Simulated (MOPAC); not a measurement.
# MNDOD run of CH2IN (SMILES [H]/N=C/I)

What is the vertical ionisation energy of CH2IN at MNDOD? 

The results are computed with MOPAC 23.2.5.

10 further runs of the same task are left out: 10 set aside as unsound or not needed.

### Step 1. The structure to begin with

The species is CH2IN (5 atoms), meant as a singlet with charge 0. As SMILES, `[H]/N=C/I`. Geometry: optimised at MNDOD.

Bond lengths: N1–C2 1.278 Å, C2–I3 2.047 Å, N1–H4 1.007 Å, C2–H5 1.099 Å. Angles: N1–C2–I3 119.1°, N1–C2–H5 127.8°, I3–C2–H5 113.0°, C2–N1–H4 115.5°.

### Step 2. The harmonic vibrations at MNDOD

Contents of mol.mop:

```
MNDOD FORCE THERMO(298,398,100) AUX(PRECISION=9) THREADS=1
frequencies of CH2IN

N     -0.901783 1    -0.418113 1     0.180659 1
C      0.245640 1     0.093595 1    -0.054885 1
I      1.835168 1    -0.440291 1     1.118671 1
H     -1.643311 1    -0.116916 1    -0.429726 1
H      0.513650 1     0.816486 1    -0.838095 1
```

Command:

```bash
mopac mol.mop
```

mol.out:

```text
MOPAC v23.2.5
MNDOD CALCULATION RESULTS
[...]
           Empirical Formula: C H2 N I  =     5 atoms
      MOLECULAR POINT GROUP   :   Cs
[...]
 DIPOLE           X         Y         Z       TOTAL
 POINT-CHG.     0.827    -0.100    -0.000     0.833
 HYBRID        -0.225    -2.050    -0.000     2.062
 SUM            0.602    -2.150    -0.000     2.232
          GRADIENT NORM =   0.00646
[...]
          ZERO POINT ENERGY      20.160 KCAL/MOL
[...]
 FREQUENCY           341.59         N 1 -- I 3         +32.8% (279.9%)     97.0%
[...]
 FREQUENCY           656.54         C 2 -- I 3         +35.4% (131.9%)     92.8%
[...]
 FREQUENCY          1378.51         N 1 -- H 4         +38.9% ( 65.4%)      2.9%
[...]
 FREQUENCY          1886.78         N 1 -- C 2         +47.9% ( 99.4%)     99.6%
[...]
 FREQUENCY          3319.63         C 2 -- H 5         +97.5% ( 99.9%)     99.9%
[...]
 FREQUENCY          3536.61         N 1 -- H 4         +98.4% ( 99.9%)     99.8%
[...]
   TEMP. (K)   PARTITION FUNCTION   H.O.F.    ENTHALPY  HEAT CAPACITY ENTROPY
                                   KCAL/MOL   CAL/MOLE    CAL/K/MOL  CAL/K/MOL
 298.00  VIB.     0.1351D+01                   418.0103     3.9635     2.0006
         ROT.     0.3336D+05                   888.3052     2.9809    23.6785
         INT.     0.4507D+05                  1306.3155     6.9443    25.6791
         TRA.     0.1865D+28                  1480.5087     4.9681    41.0209
         TOT.                       34.726    2786.8242    11.9125    66.7000
 298.00  VIB.     0.1351D+01                   418.0103     3.9635     2.0006
         ROT.     0.3336D+05                   888.3052     2.9809    23.6785
[...]
           FORCE CONSTANT IN CARTESIAN COORDINATES (Millidynes/A)
    ATOM   CHEMICAL       X               Y               Z
   NUMBER   SYMBOL  FORCE CONSTANT  FORCE CONSTANT  FORCE CONSTANT
      1       N       15.194343        7.127938        0.959383
      2       C       16.221558        7.062375        1.850791
      3       I        1.165841        2.882811        0.109707
      4       H        2.221693        5.571446        0.395923
      5       H        2.955048        4.037330        0.382231
[...]
 * JOB ENDED NORMALLY *
[...]
```

It took 0.08 s on 1 thread of Arm Neoverse V1, shared host.

### Step 3. The doublet cation: a single-point energy at MNDOD

Contents of calc.mop:

```
MNDOD CHARGE=1 DISP 1SCF DOUBLET UHF AUX(PRECISION=9) THREADS=1
CH2IN energy

N -0.901783 1 -0.418113 1 0.180659 1
C 0.245640 1 0.093595 1 -0.054885 1
I 1.835168 1 -0.440291 1 1.118671 1
H -1.643311 1 -0.116916 1 -0.429726 1
H 0.513650 1 0.816486 1 -0.838095 1
```

Command:

```bash
mopac calc.mop
```

calc.out:

```text
MOPAC v23.2.5
MNDOD CALCULATION RESULTS
[...]
           Empirical Formula: C H2 N I  =     5 atoms
      MOLECULAR POINT GROUP   :   Cs
[...]
     SCF FIELD WAS ACHIEVED
[...]
                              SUM =        248.35411 KCAL/MOL = FINAL HEAT OF FORMATION
          TOTAL ENERGY            =       -583.66872 EV
          ELECTRONIC ENERGY       =      -1319.17319 EV
          CORE-CORE REPULSION     =        735.50447 EV
          COSMO AREA              =         99.94 SQUARE ANGSTROMS
          COSMO VOLUME            =         85.33 CUBIC ANGSTROMS
          IONIZATION POTENTIAL    =         15.240575 EV
          ALPHA SOMO LUMO (EV)    =        -15.723 -6.366
          BETA  SOMO LUMO (EV)    =        -15.241 -9.080
          NO. OF ALPHA ELECTRONS  =          9
          NO. OF BETA  ELECTRONS  =          8
          MOLECULAR WEIGHT        =        154.9380         POINT GROUP:  Cs
[...]
                             CARTESIAN COORDINATES
   1    N       -0.901783000    -0.418113000     0.180659000
   2    C        0.245640000     0.093595000    -0.054885000
   3    I        1.835168000    -0.440291000     1.118671000
   4    H       -1.643311000    -0.116916000    -0.429726000
   5    H        0.513650000     0.816486000    -0.838095000
           Empirical Formula: C H2 N I  =     5 atoms
      MOLECULAR POINT GROUP   :   Cs
[...]
              NET ATOMIC CHARGES AND DIPOLE CONTRIBUTIONS
  ATOM NO.   TYPE          CHARGE      No. of ELECS.   s-Pop       p-Pop       d-Pop
    1          N          -0.104093        5.1041     1.70570     3.39840
    2          C          -0.220980        4.2210     1.30261     2.91837
    3          I           1.014170        5.9858     1.91894     4.03489     0.03200
    4          H           0.183494        0.8165     0.81651
    5          H           0.127409        0.8726     0.87259
 DIPOLE           X         Y         Z       TOTAL
 POINT-CHG.     1.111     0.219     0.106     1.138
 HYBRID        -1.007     0.923    -1.450     1.992
 SUM            0.104     1.142    -1.344     1.766
[...]
                    (S**2)  =    0.755350
[...]
 * JOB ENDED NORMALLY *
[...]
```

It took 0.02 s on 1 thread of Arm Neoverse V1, shared host.

### Step 4. What came out

At MNDOD:

| quantity | value |
| --- | --- |
| run 2, MNDOD: heat of formation | 34.7 kcal/mol |
| run 2, MNDOD: lowest harmonic wavenumber | 342 cm⁻¹ |
| run 2, MNDOD: highest harmonic wavenumber | 3537 cm⁻¹ |
| run 2, MNDOD: zero-point energy | 84.4 kJ/mol |
| doublet cation: total energy | -21.44943 Eh |
| doublet cation: HOMO energy (over α and β) | -15.24 eV |
| doublet cation: LUMO energy (over α and β) | -9.08 eV |
| doublet cation: heat of formation | 248.4 kcal/mol |
| doublet cation: ⟨S²⟩ | 0.755 |
| vertical ionisation energy (to the doublet cation) | 9.264 eV |

What this shows: Removing an electron at fixed nuclei costs 9.26 eV (894 kJ/mol). All 9 modes (run 2, MNDOD) are real, so the shape is a minimum at this level.
